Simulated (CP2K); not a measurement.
# AlAsH3F3 (SMILES [F][Al-]([F])([F])[AsH3+]) at PM3

What is the vertical electron affinity of AlAsH3F3 at PM3? 

The results are computed with CP2K 2026.2.

3 further runs of the same task are left out: 1 that didn't finish, 2 set aside as unsound or not needed.

## 1. The molecule

AlAsH3F3 has 8 atoms, charge 0, and is taken as a singlet. SMILES: `[F][Al-]([F])([F])[AsH3+]`. Geometry: a GFN2-xTB relaxation, a rough one for these elements and not checked as a minimum.

Bond lengths: F1–Al2 1.647 Å, Al2–F3 1.647 Å, Al2–F4 1.647 Å, Al2–As5 2.532 Å, As5–H6 1.488 Å, As5–H7 1.488 Å, As5–H8 1.487 Å. Some angles: F1–Al2–F3 118.3°, F1–Al2–F4 118.3°, F1–Al2–As5 98.0°, F3–Al2–F4 118.2°, F3–Al2–As5 97.5°, F4–Al2–As5 97.6°, Al2–As5–H6 124.1°, Al2–As5–H7 122.8°, Al2–As5–H8 122.9°, H6–As5–H7 92.7°.

## 2. Energy and forces at PM3

qs.inp reads:

```
&global
 project qs
 run_type ENERGY_FORCE
 print_level MEDIUM
&end global
&force_eval
 method QS
 &dft
  &qs
   method PM3
   eps_default 1.0E-10
   &se
    &coulomb
     cutoff [angstrom] 50
     rc_range [angstrom] 0
    &end coulomb
    &exchange
     cutoff [angstrom] 50
     rc_range [angstrom] 0
    &end exchange
   &end se
  &end qs
  &poisson
   periodic NONE
   poisson_solver ANALYTIC
  &end poisson
  &scf
   scf_guess ATOMIC
   eps_scf 1.0E-07
   max_scf 50
   &ot
    minimizer DIIS
    preconditioner FULL_ALL
   &end ot
   &outer_scf
    eps_scf 1.0E-07
    max_scf 8
   &end outer_scf
  &end scf
  &print
   &moments
    periodic F
    reference COM
    max_moment 1
   &end moments
   &mo_cubes
    nlumo 1
    nhomo -1
    write_cube F
   &end mo_cubes
   &hirshfeld OFF
   &end hirshfeld
  &end print
 &end dft
 &subsys
  &cell
   abc 11.9 12.3 11.1
   periodic NONE
  &end cell
  &coord
   UNIT bohr
   F     -0.0905935    -3.2022354     3.1351312
   Al     1.4050303    -2.3788817     0.5336020
   F      4.2407533    -1.1233666     0.7965385
   F      0.6967042    -3.8657938    -2.1063454
   As    -0.9910480     1.6644708    -0.3597850
   H     -3.0622445     2.6590525     1.2611276
   H     -2.4618596     2.0749571    -2.7217914
   H      0.2632766     4.1717783    -0.5384586
  &end coord
  &topology
   &center_coordinates
   &end center_coordinates
  &end topology
 &end subsys
 &print
  &forces ON
  &end forces
 &end print
&end force_eval
```

Started as:

```bash
OMP_NUM_THREADS=1 cp2k.psmp -i qs.inp -o qs.out
```

The program printed:

```text
CP2K| version string:                                       CP2K version 2026.2
[...]
 GLOBAL| Method name                                                        CP2K
[...]
 GLOBAL| Run type                                                   ENERGY_FORCE
[...]
                             - Atoms:                                          8
[...]
                             - Spherical basis functions:                     23
[...]
 Number of electrons:                                                         32
[...]
     1 OT DIIS     0.15E+00    0.0     0.34358966       -52.7040270192 -5.27E+01
[...]
    10 OT DIIS     0.15E+00    0.0     0.00000006       -56.9200164977 -6.04E-13
  *** SCF run converged in    10 steps ***
  Core-core repulsion energy [eV]:                           1919.44261730233347
  Core Hamiltonian energy [eV]:                             -2663.82174233870683
  Two-electron integral energy [eV]:                        -1608.98658600854333
  Electronic energy [eV]:                                   -3468.31503534297826
  Total energy [eV]:                                        -1548.87241804064479
  Atomic reference energy [eV]:                              1537.08659659374894
  Heat of formation [kcal/mol]:                              -271.78752074804009
[...]
 SE_DIPOLE| Moment [Debye]          1.94549296      -3.27855286       0.71875274
 SE_DIPOLE| Derivative [a.u.]       0.00000000       0.00000000       0.00000000
 *** WARNING in qs_scf_post_se.F:140 :: Printing of MO cube files not ***
 *** implemented for Semi-Empirical method.                           ***
 ENERGY| Total FORCE_EVAL ( QS ) energy [hartree]            -56.920016497708033
 FORCES| Atomic forces [hartree/bohr]
 FORCES|   Atom     x               y               z               |f|
 FORCES|      1 -2.12302047E-03 -7.64505100E-03  9.84117690E-03   1.26413126E-02
 FORCES|      2 -4.09019452E-03  7.23095776E-03 -1.37528458E-03   8.42067984E-03
 FORCES|      3  1.22299919E-02 -6.75840885E-04  1.97983312E-03   1.24076268E-02
 FORCES|      4  4.28362670E-04 -9.91036557E-03 -7.92586790E-03   1.26971738E-02
 FORCES|      5 -4.76082492E-03  7.12059843E-03 -1.83924901E-03   8.76077695E-03
 FORCES|      6 -5.26996601E-03 -3.18601295E-05  6.72084410E-03   8.54068512E-03
 FORCES|      7 -3.11946946E-03 -2.03429177E-03 -7.56086546E-03   8.42829278E-03
 FORCES|      8  6.70512081E-03  5.94585316E-03  1.59412827E-04   8.96310367E-03
 FORCES| Sum     2.28983499E-16 -3.33066907E-16  6.38378239E-16
 FORCES| Total atomic force                                       7.55575134E-16
[...]
```

Run time: 1.1 s. Hardware: 1 thread of Arm Neoverse N1, shared host; peak memory 0.14 GiB.

## 3. The doublet anion at the same level

run.inp reads:

```
&GLOBAL
  PROJECT_NAME run
  RUN_TYPE ENERGY_FORCE
  PRINT_LEVEL MEDIUM
&END GLOBAL
&FORCE_EVAL
  METHOD QUICKSTEP
  &DFT
    CHARGE -1
    MULTIPLICITY 2
    SPIN_POLARIZED T
    &QS
      METHOD PM3
      EPS_DEFAULT 1.0E-10
      &SE
        &COULOMB
          CUTOFF [angstrom] 50
          RC_RANGE [angstrom] 0
        &END COULOMB
        &EXCHANGE
          CUTOFF [angstrom] 50
          RC_RANGE [angstrom] 0
        &END EXCHANGE
      &END SE
    &END QS
    ! no periodic images
    &POISSON
      PERIODIC NONE
      POISSON_SOLVER ANALYTIC
    &END POISSON
    &SCF
      SCF_GUESS ATOMIC
      EPS_SCF 1.0E-07
      MAX_SCF 100
      ADDED_MOS 2
      &DIAGONALIZATION
        ALGORITHM STANDARD
      &END DIAGONALIZATION
      &MIXING
        METHOD DIRECT_P_MIXING
        ALPHA 0.4
      &END MIXING
    &END SCF
    ! extra output
    &PRINT
      &MOMENTS
        PERIODIC F
        REFERENCE COM
        MAX_MOMENT 1
      &END MOMENTS
      &MO ON
        ENERGIES T
        OCCUPATION_NUMBERS T
        NDIGITS 6
        &EACH
          QS_SCF 0
        &END EACH
        ADD_LAST NUMERIC
      &END MO
      &HIRSHFELD OFF
      &END HIRSHFELD
    &END PRINT
  &END DFT
  &SUBSYS
    &CELL
      ABC [angstrom] 11.9 12.3 11.1
      PERIODIC NONE
    &END CELL
    &COORD
      UNIT bohr
      F     -0.0905935    -3.2022354     3.1351312
      Al     1.4050303    -2.3788817     0.5336020
      F      4.2407533    -1.1233666     0.7965385
      F      0.6967042    -3.8657938    -2.1063454
      As    -0.9910480     1.6644708    -0.3597850
      H     -3.0622445     2.6590525     1.2611276
      H     -2.4618596     2.0749571    -2.7217914
      H      0.2632766     4.1717783    -0.5384586
    &END COORD
    &TOPOLOGY
      &CENTER_COORDINATES
      &END CENTER_COORDINATES
    &END TOPOLOGY
  &END SUBSYS
  &PRINT
    &FORCES ON
    &END FORCES
  &END PRINT
&END FORCE_EVAL
```

Started as:

```bash
OMP_NUM_THREADS=1 cp2k.psmp -i run.inp > run.out 2>&1
```

The program printed:

```text
CP2K| version string:                                       CP2K version 2026.2
[...]
 GLOBAL| Method name                                                        CP2K
[...]
 GLOBAL| Run type                                                   ENERGY_FORCE
[...]
                             - Atoms:                                          8
[...]
                             - Spherical basis functions:                     23
[...]
 Number of electrons:                                                         17
[...]
     1 P_Mix/Diag. 0.40E+00    0.0     0.40040264       -53.4262064386 -5.34E+01
[...]
    24 DIIS/Diag.  0.63E-07    0.0     0.00000010       -57.0026673648 -2.13E-13
  *** SCF run converged in    24 steps ***
  Core-core repulsion energy [eV]:                           1919.44261730233347
  Core Hamiltonian energy [eV]:                             -2699.37159525832521
  Two-electron integral energy [eV]:                        -1542.38496910881463
  Electronic energy [eV]:                                   -3470.56407981273242
  Total energy [eV]:                                        -1551.12146251039894
  Atomic reference energy [eV]:                              1537.08659659374894
  Heat of formation [kcal/mol]:                              -323.65172242806290
[...]
 SE_DIPOLE| Moment [Debye]          3.21526153      -5.43934812       1.20769500
 SE_DIPOLE| Derivative [a.u.]       0.00000000       0.00000000       0.00000000
 ENERGY| Total FORCE_EVAL ( QS ) energy [hartree]            -57.002667364771824
 FORCES| Atomic forces [hartree/bohr]
 FORCES|   Atom     x               y               z               |f|
 FORCES|      1 -1.27577288E-02 -1.66558233E-02  3.13192271E-02   3.76970832E-02
 FORCES|      2 -1.16969598E-02  2.00409819E-02 -4.16848235E-03   2.35761759E-02
 FORCES|      3  3.64782266E-02  7.04182004E-03  4.61258407E-03   3.74369360E-02
 FORCES|      4 -3.84957815E-03 -2.42686946E-02 -2.86669109E-02   3.77568613E-02
 FORCES|      5  1.81509307E-03 -4.22794717E-03  8.55638347E-04   4.67998046E-03
 FORCES|      6 -1.04710134E-02  4.21756230E-03  9.11037152E-03   1.45061650E-02
 FORCES|      7 -7.11431618E-03  1.04764605E-03 -1.23414532E-02   1.42836453E-02
 FORCES|      8  7.59627667E-03  1.28044547E-02 -7.20974553E-04   1.49056125E-02
 FORCES| Sum     8.04911693E-16 -8.04911693E-16 -6.10622664E-16
 FORCES| Total atomic force                                       1.29175296E-15
[...]
```

Wall time 0.46 s (1 thread of Arm Neoverse N1, shared host); peak memory 0.13 GiB.

## 4. Results

At PM3:

```
                                                   quantity            value
                             singlet AlAsH3F3: total energy     -56.92002 Eh
                            singlet AlAsH3F3: dipole moment           3.88 D
singlet AlAsH3F3: heat of formation at this unrelaxed shape  -271.8 kcal/mol
                 singlet AlAsH3F3: largest force on an atom       0.653 eV/Å
                                doublet anion: total energy     -57.00267 Eh
          doublet anion: HOMO energy (highest over α and β)         -2.49 eV
           doublet anion: LUMO energy (lowest over α and β)          3.58 eV
   doublet anion: heat of formation at this unrelaxed shape  -323.7 kcal/mol
                    doublet anion: largest force on an atom       1.942 eV/Å
          vertical electron affinity (to the doublet anion)         2.249 eV
```

**Reading.** At fixed nuclei the extra electron is bound by 2.25 eV (217 kJ/mol). The largest force (singlet AlAsH3F3) is 0.65 eV/Å: the shape isn't a stationary point for this species at this level. A minimal valence basis can't be trusted even for the sign of an electron affinity.
